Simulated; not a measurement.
# LiBH4: one candidate structure

Aim: relax LiBH4 from this start, scheelite type (I4_1/a, No. 88), and see where it ends.

Method: DFT PBE, scalar-relativistic, plane waves, PAW.

### 1 The starting structure

The structure is tetragonal, space group I4_1/a (No. 88). The conventional cell has a = 4.583 Å, b = 4.583 Å, c = 9.943 Å, α = 90.00°, β = 90.00°, γ = 90.00°. Li (site symmetry -4) has 4 H at 1.56 Å as nearest neighbours. Around B (site symmetry -4) lie 8 H at 2.13 to 2.17 Å. H (site symmetry 1) has 1 Li at 1.56 Å as nearest neighbours.

Structure file:

```xyz
12
Lattice="-2.2917 2.2917 4.9715 2.2917 -2.2917 4.9715 2.2917 2.2917 -4.9715" Properties=species:S:1:pos:R:3 pbc="T T T"
Li    0.0000    2.2917    2.4857
Li    0.0000    0.0000    0.0000
B     2.2917    0.0000    2.4857
B     0.0000    0.0000    4.9715
H     0.6907    1.1853    3.3368
H     1.1064    0.6907    0.8511
H     1.6010    1.1064   -1.6346
H     1.1853    1.6010    5.8226
H     1.6010   -1.1853    4.1204
H     1.1853   -0.6907    6.6061
H     0.6907    3.4769   -0.8511
H     1.1064    2.9824    1.6346
```

### 2 A first look at the start

Input file input.yaml:

```yaml
crystal:
  lattice:
    - [-2.2916811138, 2.2916811138, 4.9714649305]
    - [2.2916811138, -2.2916811138, 4.9714649305]
    - [2.2916811138, 2.2916811138, -4.9714649305]
  atoms:
    - { symbol: Li, position: [0.75, 0.25, 0.5] }
    - { symbol: Li, position: [0.0, 0.0, 0.0] }
    - { symbol: B, position: [0.25, 0.75, 0.5] }
    - { symbol: B, position: [0.5, 0.5, 0.0] }
    - { symbol: H, position: [0.5942, 0.4863, 0.4093] }
    - { symbol: H, position: [0.2363, 0.327, 0.3921] }
    - { symbol: H, position: [0.077, 0.1849, 0.5907] }
    - { symbol: H, position: [0.9349, 0.8442, 0.6079] }
    - { symbol: H, position: [0.1558, 0.7637, 0.0907] }
    - { symbol: H, position: [0.5137, 0.923, 0.1079] }
    - { symbol: H, position: [0.673, 0.0651, 0.9093] }
    - { symbol: H, position: [0.8151, 0.4058, 0.8921] }
basis:
  ecutwfc: 420
kpoints:
  mp_grid: { grid: [6, 6, 6] }
hamiltonian:
  xc: pbe
scf:
  occupations: { method: gaussian, width: 0.1 }
  lower_state_search: "off"
output:
  forces: true
  stress: true
  eigenvalues: true
```

On the command line:

```sh
dft run input.yaml --threads 1 --pin off --max-ram 2560MiB --backend cpu --events-out ev --progress --plain --runs-dir out
```

The log of the run, cut to the lines that bear on the results:

```text
[...]
SCF converged after 6 iterations
Free energy (F): -832.248306 eV
[...]
E sigma→0 (E₀):  -832.241535 eV
Entropy (-TS):   -0.013543 eV (-1.129 meV/atom)
Fermi energy:    -0.025608 eV
[...]
--- Forces (eV/Å), atoms counted from 1 ---
  atom   1  Li     0.00000000     0.00000000     0.00000000
  atom   2  Li     0.00000000     0.00000000     0.00000000
  atom   3  B     -0.00000000     0.00000000     0.00000000
  atom   4  B      0.00000000     0.00000000     0.00000000
  atom   5  H      1.17947378    -1.85461629     1.06678653
  atom   6  H      1.85461629     1.17947378     1.06678653
  atom   7  H     -1.17947378     1.85461629     1.06678653
  atom   8  H     -1.85461629    -1.17947378     1.06678653
[...]
--- Stress (GPa, compression-positive) ---
      -10.088741       0.000003       0.000000
       -0.000003     -10.088741       0.000000
        0.000000       0.000000     -14.633292
  P = ⅓ Tr σ = -11.6036 GPa (-116.036 kbar)
--- Band table (eV; the first three rows and the last of 36) ---
  k-point 0: bands = ["-44.5184", "-44.5138", "-8.1301", "-3.9082", "-3.6264", "-2.3841", "-2.3841", "-1.8437", "-1.8437", "-0.4835", "0.0231", "0.3983", "3.1049", "3.2532", "3.2532", "3.6345", "4.9965", "4.9965", "8.1379", "8.1439", "9.4050", "10.5667"]
[...]
```

Wall time 4.6 s (1 thread of Arm Neoverse V1, shared host); peak memory 0.37 GiB.

Read-out: pressure -11.6 GPa, largest force 2.44 eV/Å, gap on this mesh none (metal). Stress or forces are large, so a loose relaxation on a coarse mesh comes first.

(Continued in part 2 of 4.)
